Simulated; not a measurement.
# A two-dimensional sheet of SnO₂ of the 1T type: a line through an energy map, part 2 of 2

One line of a two-coordinate grid on a two-dimensional sheet of SnO₂ of the 1T type (3 atoms in the cell): lattice constant a of the sheet (both vectors scaled alike) is varied, at thickness: height of O2 above O3, all heights scaled alike = 1.820 Å.

DFT PBE+D3(BJ), scalar-relativistic, plane waves, PAW. Earlier steps stand in the parts before.

### Step 7. Grid point (3.301 Å, 1.820 Å)

input.yaml reads:

```yaml
crystal:
  lattice:
    - [3.301, 0.0, 0.0]
    - [-1.6505, 2.8587498579, 0.0]
    - [0.0, 0.0, 32.0]
  atoms:
    - { symbol: Sn, position: [0.0, 0.0, 0.5] }
    - { symbol: O, position: [0.3333333333, 0.6666666667, 0.5284375] }
    - { symbol: O, position: [0.6666666667, 0.3333333333, 0.4715625] }
  periodic: [true, true, false]
basis:
  ecutwfc: 420
kpoints:
  mp_grid: { grid: [9, 9, 1] }
hamiltonian:
  xc: pbe
  pseudopotentials: { kind: paw, paw: { folder: soft_1 } }
  dispersion: d3bj
scf:
  occupations: { method: gaussian, width: 0.02 }
output:
  forces: true
  stress: true
  eigenvalues: true
```

On the command line:

```sh
$ dft run input.yaml --threads 1 --pin off --max-ram 3072MiB --backend cpu --events-out ev --progress --plain --runs-dir out
```

Standard output:

```text
[... 33 lines left out ...]
SCF 1 converged in 8 iterations: F = -7158.845299 eV  dr2 = 5.24e-8
SCF converged after 8 iterations
Free energy (F): -7158.845299 eV
Harris-Foulkes:  -7158.845299 eV  (|F-HF|=2.71e-8)
Internal energy: -7158.845299 eV  (E = F + TS)
E sigma→0 (E₀):  -7158.845299 eV
Fermi energy:    -6.728548 eV
--- Per-component energies (eV) ---
  E_band       = -494.053069
  E_kinetic    = 506.029692
  E_local      = -47557.306374  (includes V_loc(G=0)·N_el)
  E_nonlocal   = 249.857908
  E_hartree    = 23492.013387
  E_xc         = -267.525503
  E_vxc        = -261.309527  (∫ρ·V_xc dr)
  E_paw        = -4698.688001  (= ΣΔE_a)
  E_vpaw       = -415.335515  (= ΣTr[D̂ρ^β])
  E_aug_tail   = 0.001851  (compensation charges beyond the density's cutoff)
  E_ewald      = 21117.107264
  E_disp       = -0.335523  (pairwise vdW)
  E_smearing   = -0.000000  (= −TS)
  E_closure    = -0.000000  (closes the sum)
  Σ components = -7158.845299   (vs F -7158.845299, Δ=0.00e0)
--- Forces (eV/Å), atoms counted from 1 ---
  atom   1  Sn     0.00000000    -0.00000000     0.00000000
  atom   2  O      0.00000000     0.00000000     0.84552568
  atom   3  O     -0.00000000    -0.00000000    -0.84552568
  max |Σ_I F_I| component: 4.21e-30 eV/Å
--- 2D stress c σ (N/m, compression-positive) ---
       -1.673361      -0.000000       0.000000
        0.000000      -1.673361       0.000000
        0.000000       0.000000       0.000000
  P = ½ c Tr σ = -1.6734 N/m
--- Band table (eV; the first three rows and the last of 12) ---
  k-point 0: bands = ["-27.9150", "-27.5950", "-27.5950", "-27.4327", "-27.4327", "-25.6513", "-23.7950", "-10.9303", "-9.2477", "-9.2477", "-8.9016", "-8.9016", "-8.5988", "-5.6046", "-2.2010", "-0.2359", "-0.1804"]
  k-point 1: bands = ["-27.8674", "-27.6877", "-27.5760", "-27.4452", "-27.4293", "-25.5793", "-23.6339", "-11.3499", "-9.8564", "-9.6593", "-9.0496", "-8.6512", "-8.2387", "-4.9948", "-1.9256", "-0.0674", "0.0615"]
  k-point 2: bands = ["-27.9615", "-27.6987", "-27.5427", "-27.4662", "-27.4048", "-25.3505", "-23.2753", "-12.4211", "-10.6760", "-10.2690", "-9.0621", "-8.4306", "-8.0302", "-3.8137", "-1.3665", "0.3378", "0.7677"]
  k-point 11: bands = ["-28.0086", "-28.0086", "-27.4708", "-27.4382", "-27.4382", "-23.5014", "-23.5014", "-14.5018", "-11.4297", "-11.4297", "-10.2775", "-7.9106", "-7.9106", "-1.7530", "1.0592", "2.9769", "2.9769"]
```

Wall time 4.7 s (1 thread of Arm Neoverse V1, shared host); peak memory 0.44 GiB.

Read from this run: gap on the mesh 2.25 eV; ionisation potential 7.85 eV; electron affinity 5.60 eV.

### Step 8. The run at (3.387 Å, 1.820 Å)

input.yaml, as its differences from that of step 7:

```diff
@@ -2,4 +2,4 @@
   lattice:
-    - [3.301, 0.0, 0.0]
-    - [-1.6505, 2.8587498579, 0.0]
+    - [3.387, 0.0, 0.0]
+    - [-1.6935, 2.9332280426, 0.0]
     - [0.0, 0.0, 32.0]
```

On the command line:

```sh
$ dft run input.yaml --threads 1 --pin off --max-ram 3072MiB --backend cpu --events-out ev --progress --plain --runs-dir out
```

Standard output:

```text
Warning: RAYON_NUM_THREADS=1 ignored (pool sized by the plan → 1); use --threads N
[... 9 set-up lines as earlier in the session ...]
Crystal: 3 atoms, lattice volume = 317.915 Å³
Basis set: ecut = 420 eV, 6251 PW (Γ), exchange–correlation on 48×48×432 points (8 copies of the dense FFT grid, shifted against one another)
Bands: 17, of which v1, the nominal top of the filled ones, is band 13 counted from 1 (12 counted from 0)
[... 1 set-up line as earlier in the session ...]
Space group: P-3m1 (ITA 164), of the structure as read, at distance tolerance 6.8e-5 Å
k-points: 12 of 81
[... 8 set-up lines as earlier in the session ...]
SCF iter   1: F=—  HF=-7161.885279 eV  |F-HF|=—  |Δ(HF+E_count)|=         —  Δρ=5.72e-2  dr2=1.14e1  ethr=3.10e-3  ⟨swp⟩=11.8  Hψ=1690  notcnv=0
preconditioner: auto → Resta (q_TF=auto, 1.797 Å⁻¹)  ε∞=1.3  [insulator: Δε(μ)=3.738 eV  Ē_g=18.737 eV  σ=0.020 eV  W_gap=1.00  n_scr=18 (ndim 8)  ℏωp=10.6 eV  f_vac=0.828  D(μ)=0.00/eV (n_scr^D=0)  ε∞_Penn≈1.3  vacuum switching on, ρ_ref=2.5e-2 e/Å³]
SCF iter   2: F=—  HF=-7159.444751 eV  |F-HF|=—  |Δ(HF+E_count)|=    2.44e0  Δρ=3.83e-2  dr2=2.67e0  ethr=3.10e-3  ⟨swp⟩=5.4  Hψ=773  notcnv=0
SCF iter   3: F=—  HF=-7158.737007 eV  |F-HF|=—  |Δ(HF+E_count)|=   7.08e-1  Δρ=9.14e-3  dr2=1.40e-1  ethr=3.10e-3  ⟨swp⟩=3.3  Hψ=523  notcnv=0
SCF iter   4: F=—  HF=-7158.721215 eV  |F-HF|=—  |Δ(HF+E_count)|=   1.58e-2  Δρ=1.43e-3  dr2=3.82e-3  ethr=5.40e-4  ⟨swp⟩=3.8  Hψ=494  notcnv=0
SCF iter   5: F=—  HF=-7158.718850 eV  |F-HF|=—  |Δ(HF+E_count)|=   2.36e-3  Δρ=6.06e-4  dr2=6.03e-4  ethr=1.47e-5  ⟨swp⟩=3.5  Hψ=503  notcnv=0
SCF iter   6: F=—  HF=-7158.718551 eV  |F-HF|=—  |Δ(HF+E_count)|=   3.00e-4  Δρ=8.09e-5  dr2=1.71e-5  ethr=2.32e-6  ⟨swp⟩=3.1  Hψ=462  notcnv=0
SCF iter   7: F=—  HF=-7158.718527 eV  |F-HF|=—  |Δ(HF+E_count)|=   2.38e-5  Δρ=3.47e-5  dr2=3.01e-6  ethr=6.56e-8  ⟨swp⟩=3.6  Hψ=451  notcnv=0
SCF iter   8: F=-7158.718527 eV  HF=-7158.718527 eV  |F-HF|=2.67e-8  |Δ(HF+E_count)|=   1.67e-7  Δρ=4.88e-6  dr2=6.51e-8  ethr=3.85e-10  ⟨swp⟩=11.2  Hψ=1626  notcnv=0
SCF 1 converged in 8 iterations: F = -7158.718527 eV  dr2 = 6.51e-8
SCF converged after 8 iterations
Free energy (F): -7158.718527 eV
Harris-Foulkes:  -7158.718527 eV  (|F-HF|=2.67e-8)
Internal energy: -7158.718527 eV  (E = F + TS)
E sigma→0 (E₀):  -7158.718527 eV
Fermi energy:    -6.878533 eV
--- Per-component energies (eV) ---
  E_band       = -491.661647
  E_kinetic    = 502.437049
  E_local      = -45281.723159  (includes V_loc(G=0)·N_el)
  E_nonlocal   = 249.196302
  E_hartree    = 22356.347055
  E_xc         = -266.600903
  E_vxc        = -260.021887  (∫ρ·V_xc dr)
  E_paw        = -4697.774529  (= ΣΔE_a)
  E_vpaw       = -414.229308  (= ΣTr[D̂ρ^β])
  E_aug_tail   = 0.001737  (compensation charges beyond the density's cutoff)
  E_ewald      = 19979.715856
  E_disp       = -0.317935  (pairwise vdW)
  E_smearing   = -0.000000  (= −TS)
  E_closure    = 0.000000  (closes the sum)
  Σ components = -7158.718527   (vs F -7158.718527, Δ=0.00e0)
--- Forces (eV/Å), atoms counted from 1 ---
  atom   1  Sn     0.00000000     0.00000000     0.00000000
  atom   2  O     -0.00000000    -0.00000000     0.33425872
  atom   3  O      0.00000000     0.00000000    -0.33425872
  max |Σ_I F_I| component: 3.01e-28 eV/Å
--- 2D stress c σ (N/m, compression-positive) ---
       -6.224652      -0.000000       0.000000
        0.000000      -6.224652       0.000000
        0.000000       0.000000       0.000000
  P = ½ c Tr σ = -6.2247 N/m
--- Band table (eV; the first three rows and the last of 12) ---
  k-point 0: bands = ["-27.8750", "-27.6230", "-27.6230", "-27.5166", "-27.5166", "-25.3023", "-23.5468", "-10.8372", "-9.1278", "-9.1278", "-8.8755", "-8.8755", "-8.4335", "-6.0023", "-2.4634", "-0.2618", "-0.1760"]
  k-point 1: bands = ["-27.8427", "-27.6933", "-27.6120", "-27.5230", "-27.5100", "-25.2283", "-23.4273", "-11.2759", "-9.7140", "-9.5497", "-8.9216", "-8.5986", "-8.1133", "-5.4238", "-2.2143", "-0.1173", "0.0494"]
  k-point 2: bands = ["-27.8994", "-27.7270", "-27.5973", "-27.5361", "-27.4797", "-25.0023", "-23.1601", "-12.3118", "-10.4720", "-10.1268", "-8.8912", "-8.3725", "-7.9010", "-4.3125", "-1.6897", "0.1971", "0.7101"]
  k-point 11: bands = ["-27.9328", "-27.9328", "-27.5724", "-27.5093", "-27.5093", "-23.4186", "-23.4186", "-14.2603", "-11.1691", "-11.1691", "-10.0162", "-7.8021", "-7.8021", "-2.3732", "0.5618", "2.5772", "2.5772"]
```

Run time: 4.7 s. Hardware: 1 thread of Arm Neoverse V1, shared host; peak memory 0.45 GiB.

From the log: gap on the mesh 1.75 eV; ionisation potential 7.76 eV; electron affinity 6.00 eV.

### Step 9. The line in numbers

What follows sums up all 2 parts.

```
lattice constant a of the sheet (both vectors scaled alike) (Å)  step  energy (meV/atom)  slope (meV/atom per Å)  band gap on the k-mesh (eV)
                                                          2.958     3                541                   −3965                         4.80
                                                          3.044     4                263                   −2556                         4.09
                                                          3.129     5                 95                   −1431                         3.43
                                                          3.215     6                 13                    −521                         2.81
                                                          3.301     7                  0                     199                         2.25
                                                          3.387     8                 42                     760                         1.75
                                                          3.472     –                126                    1184                         1.33
```

Energies count from the lowest point of the line. Rows without a step come from runs not printed here or follow by symmetry. Slopes come from the forces (and the stress, where the cell changes), not from differences of energies.

**Reading.** The lowest point of the line is at 3.301 Å. A fit to energies and slopes at the lowest point and its two neighbours puts the minimum at 3.2752 Å, with a curvature of about 8000 meV/atom per Å². The highest point computed, at 2.958 Å, lies 541 meV/atom above the lowest. This is one cut through a surface in two coordinates; the map's lowest point lies off it.

The gaps are Kohn-Sham values of a semilocal functional, not quasiparticle or optical gaps. Such gaps usually fall short of the measured ones. Spin-orbit coupling is left out, though the cell holds Sn; it can move the gap.
